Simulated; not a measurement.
# Si5W: a trial structure relaxed

The task: take a trial cell of Si5W to zero force and stress.

Program: an electronic-structure code. Level of theory: DFT PBE, scalar-relativistic, plane waves, PAW. These are calculated values, not measurements.

## 1. The system as given

It takes space group F-43m (No. 216, cubic). Conventional cell: a = 7.122 Å, b = 7.122 Å, c = 7.122 Å, α = 90.00°, β = 90.00°, γ = 90.00°. Si (site symmetry 3m) has 9 Si at 2.52 to 2.95 Å and 3 W at 2.95 Å in its first shell of neighbours. Si (site symmetry -43m) is surrounded by 12 Si at 2.95 Å and 4 W at 3.08 Å. W (site symmetry -43m) is surrounded by 16 Si at 2.95 to 3.08 Å.

Structure file:

```xyz
6
Lattice="0.0000 3.5609 3.5609 3.5609 0.0000 3.5609 3.5609 3.5609 0.0000" Properties=species:S:1:pos:R:3 pbc="T T T"
Si    4.4511    2.6706    2.6706
Si    4.4511    4.4511    4.4511
Si    2.6706    4.4511    2.6706
Si    2.6706    2.6706    4.4511
Si    1.7804    1.7804    1.7804
W     0.0000    0.0000    0.0000
```

The cell is invented: species swapped into a database cell of DyCu5 (F-43m, No. 216), with W on the Dy sites and Si on the Cu sites. Its size is a rough estimate.

## 2. Probe: one point on a coarse mesh

Contents of input.yaml:

```yaml
crystal:
  lattice:
    - [0.0, 3.56085255, 3.56085255]
    - [3.56085255, 0.0, 3.56085255]
    - [3.56085255, 3.56085255, 0.0]
  atoms:
    - { symbol: Si, position: [0.125, 0.625, 0.625] }
    - { symbol: Si, position: [0.625, 0.625, 0.625] }
    - { symbol: Si, position: [0.625, 0.125, 0.625] }
    - { symbol: Si, position: [0.625, 0.625, 0.125] }
    - { symbol: Si, position: [0.25, 0.25, 0.25] }
    - { symbol: W, position: [0.0, 0.0, 0.0] }
basis:
  ecutwfc: 420
kpoints:
  mp_grid: { grid: [4, 4, 4] }
hamiltonian:
  xc: pbe
scf:
  occupations: { method: gaussian, width: 0.1 }
  lower_state_search: "off"
output:
  forces: true
  stress: true
  eigenvalues: true
```

Started as:

```sh
$ dft run input.yaml --threads 1 --pin off --max-ram 2560MiB --backend cpu --events-out ev --progress --plain --runs-dir out
```

Output (excerpt; [...] marks lines left out):

```text
[...]
SCF converged after 7 iterations
Free energy (F): -13560.009434 eV
[...]
E sigma→0 (E₀):  -13560.002576 eV
Entropy (-TS):   -0.013718 eV (-2.286 meV/atom)
Fermi energy:    12.779524 eV
[...]
--- Forces (eV/Å), atoms counted from 1 ---
  atom   1  Si     0.12713353    -0.12713353    -0.12713353
  atom   2  Si     0.12713353     0.12713353     0.12713353
  atom   3  Si    -0.12713353     0.12713353    -0.12713353
  atom   4  Si    -0.12713353    -0.12713353     0.12713353
  atom   5  Si    -0.00000000     0.00000000     0.00000000
  atom   6  W      0.00000000    -0.00000000    -0.00000000
[...]
--- Stress (GPa, compression-positive) ---
       -7.744248      -0.000000       0.000000
        0.000000      -7.744248      -0.000000
        0.000000      -0.000000      -7.744248
  P = ⅓ Tr σ = -7.7442 GPa (-77.442 kbar)
--- Band table (eV; the first three rows and the last of 8) ---
  k-point 0: bands = ["-62.1318", "-26.3085", "-26.3085", "-26.3085", "-1.5767", "5.0492", "6.3144", "6.3144", "6.3144", "6.7824", "7.3624", "7.3624", "7.3624", "8.4577", "8.4577", "11.8006", "11.8006", "11.8006", "13.8639", "14.2050", "14.2050", "14.2050", "15.3543"]
[...]
```

Wall time 3.9 s (1 thread of Intel Xeon at 2.50GHz (Skylake/Cascade Lake), shared host); peak memory 0.33 GiB.

Read-out: pressure -7.7 GPa, largest force 0.22 eV/Å, gap on this mesh none (metal). A cheap, loose relaxation comes first.

## 3. A loose first relaxation

Changes to input.yaml since step 2:

```diff
@@ -25 +25,6 @@
   eigenvalues: true
+relax:
+  adjacent_minimum: "off"
+  f_tol: 0.04
+  max_steps: 70
+  cell: { stress_tol: 0.4 }
```

Started as:

```sh
$ dft run input.yaml --threads 1 --pin off --max-ram 2560MiB --backend cpu --events-out ev --progress --plain --runs-dir out
```

Output:

```text
Warning: RAYON_NUM_THREADS=1 ignored (pool sized by the plan → 1); use --threads N
Engine: dft, x86_64-unknown-linux-gnu
Pseudopotentials: kind: paw
Pseudopotential: Si, paw, valence charge 4, recommended cutoff 420 eV (normal), Si.paw
Pseudopotential: W, paw, valence charge 14, recommended cutoff 420 eV (normal), W.paw
Functional definition: PBE
  parameter kappa = 0.804
  parameter beta = 0.06672455060314922
  exchange = pbe_x(kappa = kappa, mu = beta*pi^2/3)
  correlation = pbe_c(beta = beta)
Crystal: 6 atoms, lattice volume = 90.301 Å³
Basis set: ecut = 420 eV, 1807 PW (Γ), exchange–correlation on 72×72×72 points (8 copies of the dense FFT grid, shifted against one another)
Bands: 23, of which v1, the nominal top of the filled ones, is band 17 counted from 1 (16 counted from 0)
Symmetry: 24 space group operations
Space group: F-43m (ITA 216), of the structure as read, at distance tolerance 4.5e-5 Å
k-points: 8 of 64 (time reversal used)
Non-local potential: Si, projectors of the file, l = 0: 2, l = 1: 2, l = 2: 2
Non-local potential: W, projectors of the file, l = 0: 3, l = 1: 2, l = 2: 2, l = 3: 1
PAW form: soft (Blöchl's): semilocal exchange-correlation on the pseudo side does not see the compensation charge
PAW one-centre angular grid: Si, 110 points (default); XC on 64 Gauss nodes
PAW one-centre angular grid: W, 590 points (default); XC on 64 Gauss nodes
Initial density: superposition of atomic densities (neutral atoms: chi_scale 0, normalization atom), corrected by the library's trained network
Initial wavefunctions: pseudopotential atomic-orbital guess
Functional: x = pbe(κ = 0.804, μ = 0.2195149727645171), c = pbe(β = 0.06672455060314922)
SCF iter   1: F=—  HF=-13560.034608 eV  |F-HF|=—  |Δ(HF+E_count)|=         —  Δρ=8.93e-3  dr2=1.70e-1  ethr=1.77e-3  ⟨swp⟩=5.8  Hψ=961  notcnv=0
preconditioner: auto → none  [insulator: Δε(μ)=0.177 eV  Ē_g=6.955 eV  σ=0.100 eV  W_gap=0.54  n_scr=14 (ndim 8)  ℏωp=19.9 eV  f_vac=0.000  D(μ)=2.30/eV (n_scr^D=14)  ε∞_Penn≈9.2]
SCF iter   2: F=—  HF=-13560.011903 eV  |F-HF|=—  |Δ(HF+E_count)|=   2.27e-2  Δρ=3.62e-3  dr2=2.46e-2  ethr=5.00e-4  ⟨swp⟩=1.0  Hψ=248  notcnv=0
SCF iter   3: F=—  HF=-13560.009537 eV  |F-HF|=—  |Δ(HF+E_count)|=   2.37e-3  Δρ=6.88e-4  dr2=6.09e-4  ethr=7.24e-5  ⟨swp⟩=2.0  Hψ=198  notcnv=0
SCF iter   4: F=—  HF=-13560.009441 eV  |F-HF|=—  |Δ(HF+E_count)|=   9.61e-5  Δρ=2.61e-4  dr2=4.75e-5  ethr=1.79e-6  ⟨swp⟩=2.0  Hψ=275  notcnv=0
SCF iter   5: F=—  HF=-13560.009433 eV  |F-HF|=—  |Δ(HF+E_count)|=   7.59e-6  Δρ=9.25e-5  dr2=6.69e-6  ethr=1.40e-7  ⟨swp⟩=2.0  Hψ=268  notcnv=0
SCF iter   6: F=—  HF=-13560.009434 eV  |F-HF|=—  |Δ(HF+E_count)|=   1.16e-6  Δρ=1.76e-5  dr2=2.38e-7  ethr=1.97e-8  ⟨swp⟩=2.6  Hψ=276  notcnv=0
SCF iter   7: F=-13560.009434 eV  HF=-13560.009434 eV  |F-HF|=1.16e-8  |Δ(HF+E_count)|=   1.02e-7  Δρ=3.61e-6  dr2=1.51e-8  ethr=2.94e-10  ⟨swp⟩=8.4  Hψ=879  notcnv=0
SCF 1 converged in 7 iterations: F = -13560.009434 eV  dr2 = 1.51e-8
relax step   1: F+E_penalty+E_count = -13560.00943443 eV  Δ(F+E_penalty+E_count) = +0.000e0 eV  max|allowed force component| = 1.271e-1 eV/Å  Δτ_max = 0.0000 Å  P = -7.744 GPa  Ω = 90.301 Å³  (7 SCF iters, dr2 threshold 1.00e-7 eV, accepted)
Crystal: 6 atoms, lattice volume = 84.478 Å³
Basis set: ecut = 420 eV, 1639 PW (Γ), exchange–correlation on 72×72×72 points (8 copies of the dense FFT grid, shifted against one another)
Initial density: handed on by an earlier stage of this run
Initial wavefunctions: those handed on with the density
iter 1 solved again at ethr=2.00e-4 eV; its pass at ethr=3.10e-3 eV (dr2=6.80e-2 eV) is discarded
SCF iter   1: F=—  HF=-13560.175344 eV  |F-HF|=—  |Δ(HF+E_count)|=         —  Δρ=5.57e-3  dr2=6.88e-2  ethr=2.00e-4  ⟨swp⟩=1.0  Hψ=1143  notcnv=0
preconditioner: auto → none  [insulator: Δε(μ)=0.220 eV  Ē_g=7.328 eV  σ=0.100 eV  W_gap=0.78  n_scr=14 (ndim 8)  ℏωp=20.6 eV  f_vac=0.000  D(μ)=2.91/eV (n_scr^D=14)  ε∞_Penn≈8.9]
SCF iter   2: F=—  HF=-13560.164056 eV  |F-HF|=—  |Δ(HF+E_count)|=   1.13e-2  Δρ=2.01e-3  dr2=6.90e-3  ethr=2.00e-4  ⟨swp⟩=1.2  Hψ=187  notcnv=0
SCF iter   3: F=—  HF=-13560.162914 eV  |F-HF|=—  |Δ(HF+E_count)|=   1.14e-3  Δρ=4.30e-4  dr2=2.27e-4  ethr=2.03e-5  ⟨swp⟩=1.9  Hψ=205  notcnv=0
SCF iter   4: F=—  HF=-13560.162878 eV  |F-HF|=—  |Δ(HF+E_count)|=   3.59e-5  Δρ=1.42e-4  dr2=2.57e-5  ethr=6.67e-7  ⟨swp⟩=2.0  Hψ=276  notcnv=0
SCF iter   5: F=—  HF=-13560.162873 eV  |F-HF|=—  |Δ(HF+E_count)|=   5.37e-6  Δρ=4.42e-5  dr2=8.11e-7  ethr=7.55e-8  ⟨swp⟩=2.1  Hψ=285  notcnv=0
SCF iter   6: F=-13560.162873 eV  HF=-13560.162873 eV  |F-HF|=2.01e-8  |Δ(HF+E_count)|=   3.25e-7  Δρ=8.97e-6  dr2=5.64e-8  ethr=1.76e-9  ⟨swp⟩=5.5  Hψ=781  notcnv=0
SCF 2 converged in 6 iterations: F = -13560.162873 eV  dr2 = 5.64e-8
relax step   2: F+E_penalty+E_count = -13560.16287295 eV  Δ(F+E_penalty+E_count) = -1.534e-1 eV  max|allowed force component| = 1.816e-2 eV/Å  Δτ_max = 0.0050 Å  P = -0.027 GPa  Ω = 84.478 Å³  energy of the carried Pulay correction = +1.076e-3 eV  (6 SCF iters, dr2 threshold 6.00e-7 eV, accepted)
Initial wavefunctions: pseudopotential atomic-orbital guess (no wavefunctions were taken with the density)
iter 1 solved again at ethr=3.87e-7 eV; its pass at ethr=3.10e-3 eV (dr2=1.32e-4 eV) is discarded
SCF iter   1: F=—  HF=-13560.161958 eV  |F-HF|=—  |Δ(HF+E_count)|=         —  Δρ=7.93e-5  dr2=7.04e-7  ethr=3.87e-7  ⟨swp⟩=2.6  Hψ=1371  notcnv=0
preconditioner: auto → none  [insulator: Δε(μ)=0.212 eV  Ē_g=7.300 eV  σ=0.100 eV  W_gap=0.77  n_scr=14 (ndim 8)  ℏωp=20.6 eV  f_vac=0.000  D(μ)=3.03/eV (n_scr^D=14)  ε∞_Penn≈9.0]
SCF iter   2: F=—  HF=-13560.161951 eV  |F-HF|=—  |Δ(HF+E_count)|=   7.10e-6  Δρ=3.87e-5  dr2=1.56e-7  ethr=2.07e-9  ⟨swp⟩=2.1  Hψ=307  notcnv=0
SCF iter   3: F=—  HF=-13560.161951 eV  |F-HF|=—  |Δ(HF+E_count)|=   2.74e-7  Δρ=2.80e-6  dr2=4.11e-9  ethr=4.59e-10  ⟨swp⟩=2.2  Hψ=307  notcnv=0
iter 4 did not close the SCF: its close was put off for the readings that it lacked (scf_convergence_deferred on its scf_iter line)
SCF iter   4: F=-13560.161951 eV  HF=-13560.161951 eV  |F-HF|=1.47e-10  |Δ(HF+E_count)|=   1.30e-9  Δρ=8.83e-7  dr2=4.60e-10  ethr=1.21e-11  ⟨swp⟩=2.5  Hψ=276  notcnv=0
iter 5 did not close the SCF: its close was put off for the readings that it lacked (scf_convergence_deferred on its scf_iter line)
SCF iter   5: F=-13560.161951 eV  HF=-13560.161951 eV  |F-HF|=2.38e-10  |Δ(HF+E_count)|=  1.82e-10  Δρ=3.48e-7  dr2=2.85e-10  ethr=1.35e-12  ⟨swp⟩=2.0  Hψ=284  notcnv=0
SCF iter   6: F=-13560.161951 eV  HF=-13560.161951 eV  |F-HF|=7.28e-12  |Δ(HF+E_count)|=  8.55e-11  Δρ=3.65e-8  dr2=9.97e-13  ethr=1.00e-12  ⟨swp⟩=1.9  Hψ=512  notcnv=0
SCF 3 converged in 6 iterations: F = -13560.161951 eV  dr2 = 9.97e-13
relax step   3: F+E_penalty+E_count = -13560.16195096 eV  Δ(F+E_penalty+E_count) = +9.220e-4 eV  max|allowed force component| = 1.816e-2 eV/Å  Δτ_max = 0.0000 Å  P = -0.038 GPa  Ω = 84.478 Å³  stress off target by 3.80e-2 GPa  SCF on the basis re-selected at this cell (its energy is not comparable with the rows above)  (6 SCF iters)
basis re-selected at this cell: Δ(F+E_penalty+E_count) = +9.220e-4 eV, ΔP = -0.011 GPa vs the last step (what re-selecting the basis moved, of the pressure what is left beyond the Pulay correction that the steps carried, after the strain that the cell walked since its last selection, with what the two solves' SCF thresholds leave and, on support functions, any second-order correction that the steps lacked; it is no measure of the basis error at this ecutwfc). This SCF's stress stands 3.80e-2 GPa from its target on what of the cell is left free (relax.cell.stress_tol is 4.00e-1 GPa) and its largest allowed force component is 1.82e-2 eV/Å (relax.f_tol is 4.00e-2 eV/Å): within both
SCF converged after 6 iterations
Free energy (F): -13560.161951 eV
Harris-Foulkes:  -13560.161951 eV  (|F-HF|=7.28e-12)
Internal energy: -13560.146813 eV  (E = F + TS)
E sigma→0 (E₀):  -13560.154382 eV
Entropy (-TS):   -0.015138 eV (-2.523 meV/atom)
Fermi energy:    13.926652 eV
--- Per-component energies (eV) ---
  E_band       = -60.624007
  E_kinetic    = 662.143292
  E_local      = -1094.692563  (includes V_loc(G=0)·N_el)
  E_nonlocal   = 128.394571
  E_hartree    = 429.858822
  E_xc         = -548.929560
  E_vxc        = -480.608500  (∫ρ·V_xc dr)
  E_paw        = -11124.244495  (= ΣΔE_a)
  E_vpaw       = -135.578426  (= ΣTr[D̂ρ^β])
  E_aug_tail   = -0.000026  (compensation charges beyond the density's cutoff)
  E_ewald      = -2012.676854
  E_smearing   = -0.015138  (= −TS)
  E_closure    = 0.000000  (closes the sum)
  Σ components = -13560.161951   (vs F -13560.161951, Δ=0.00e0)
--- Forces (eV/Å), atoms counted from 1 ---
  atom   1  Si    -0.01816449     0.01816449     0.01816449
  atom   2  Si    -0.01816449    -0.01816449    -0.01816449
  atom   3  Si     0.01816449    -0.01816449     0.01816449
  atom   4  Si     0.01816449     0.01816449    -0.01816449
  atom   5  Si    -0.00000000     0.00000000     0.00000000
  atom   6  W      0.00000000    -0.00000000    -0.00000000
  max |Σ_I F_I| component: 1.58e-16 eV/Å
--- Stress (GPa, compression-positive) ---
       -0.037990       0.000000       0.000000
        0.000000      -0.037990      -0.000000
        0.000000      -0.000000      -0.037990
  P = ⅓ Tr σ = -0.0380 GPa (-0.380 kbar)
--- Band table (eV; the first three rows and the last of 8) ---
  k-point 0: bands = ["-61.0173", "-25.2198", "-25.2198", "-25.2198", "-1.1035", "5.7127", "7.0364", "7.0364", "7.0364", "7.8076", "8.2977", "8.2977", "8.2977", "9.2051", "9.2051", "12.7530", "12.7530", "12.7530", "15.1701", "15.4618", "15.4618", "15.4618", "16.6318"]
  k-point 1: bands = ["-61.0173", "-25.2211", "-25.2200", "-25.2200", "-0.5600", "3.7356", "5.9021", "6.6211", "6.6211", "8.1808", "8.1808", "8.9270", "10.2597", "10.2597", "10.5676", "12.1871", "12.8083", "12.8083", "15.4261", "15.4325", "15.4325", "17.0467", "17.0467"]
  k-point 2: bands = ["-61.0172", "-25.2225", "-25.2202", "-25.2202", "0.5591", "1.7884", "5.5757", "6.2760", "6.2760", "8.3818", "8.3818", "8.7217", "10.6944", "10.6944", "12.5266", "13.6660", "13.9984", "13.9984", "14.3862", "14.3862", "15.2575", "16.6269", "16.6269"]
  k-point 7: bands = ["-61.0172", "-25.2217", "-25.2215", "-25.2208", "1.6711", "1.6982", "3.5049", "4.4176", "7.9888", "8.2251", "9.0519", "9.2381", "11.4869", "11.5499", "12.4417", "12.9015", "13.9958", "14.2409", "14.4283", "14.7277", "16.6299", "16.9721", "17.0909"]
--- Relaxed structure (2 steps of the walk, 2 accepted, 1 SCFs on fresh bases) ---
  F+E_penalty+E_count = -13560.16195096 eV   max|allowed force component| = 1.816e-2 eV/Å   (the final SCF, on the basis selected at the relaxed cell)
  cell:  # Å, volume = 84.4780 Å³
    - [-4.0762976263164716e-34, 3.4826070289322204, 3.4826070289322204]
    - [3.4826070289322204, -1.2738430082238969e-34, 3.4826070289322204]
    - [3.4826070289322204, 3.4826070289322204, -2.802454618092574e-34]
  atoms:
    - { symbol: Si, position: [0.12378189186576072, 0.6254060360447465, 0.6254060360447466] }
    - { symbol: Si, position: [0.6254060360447465, 0.6254060360447465, 0.6254060360447465] }
    - { symbol: Si, position: [0.6254060360447465, 0.12378189186576072, 0.6254060360447466] }
    - { symbol: Si, position: [0.6254060360447465, 0.6254060360447465, 0.12378189186576072] }
    - { symbol: Si, position: [0.25, 0.25, 0.25] }
    - { symbol: W, position: [-2.0298550366082308e-20, 2.0298550366082277e-20, 2.0298550366082235e-20] }
```

It took 13 s on 1 thread of Intel Xeon at 2.50GHz (Skylake/Cascade Lake), shared host; peak memory 0.35 GiB.

The steps of the relaxation:

```csv
step,E - E(step 1) (eV/cell),largest force component (eV/Å),pressure (GPa),volume (Å³)
1,0.0000,0.1271,-7.74,90.30
2,-0.1534,0.0182,-0.03,84.48
3,-0.1525,0.0182,-0.04,84.48
```

Step 1 is the start. Step 3 repeats the geometry before it on a plane-wave basis chosen anew for that cell, so its energy need not be comparable with the rows above.

Lengths and angles in the start's conventional setting:

|  | before | after | change |
| --- | --- | --- | --- |
| a (Å) | 7.122 | 6.965 | -2.2 % |
| b (Å) | 7.122 | 6.965 | -2.2 % |
| c (Å) | 7.122 | 6.965 | -2.2 % |
| volume (Å³/atom) | 15.05 | 14.08 | -6.4 % |
| shortest distance (Å) | 2.518 | 2.455 | -2.5 % |
| space group (0.01 Å) | F-43m | F-43m | same |

The run keeps the 24 symmetry operations of the start, so it could not have lowered the symmetry.

(Part 1 of 2 ends here.)
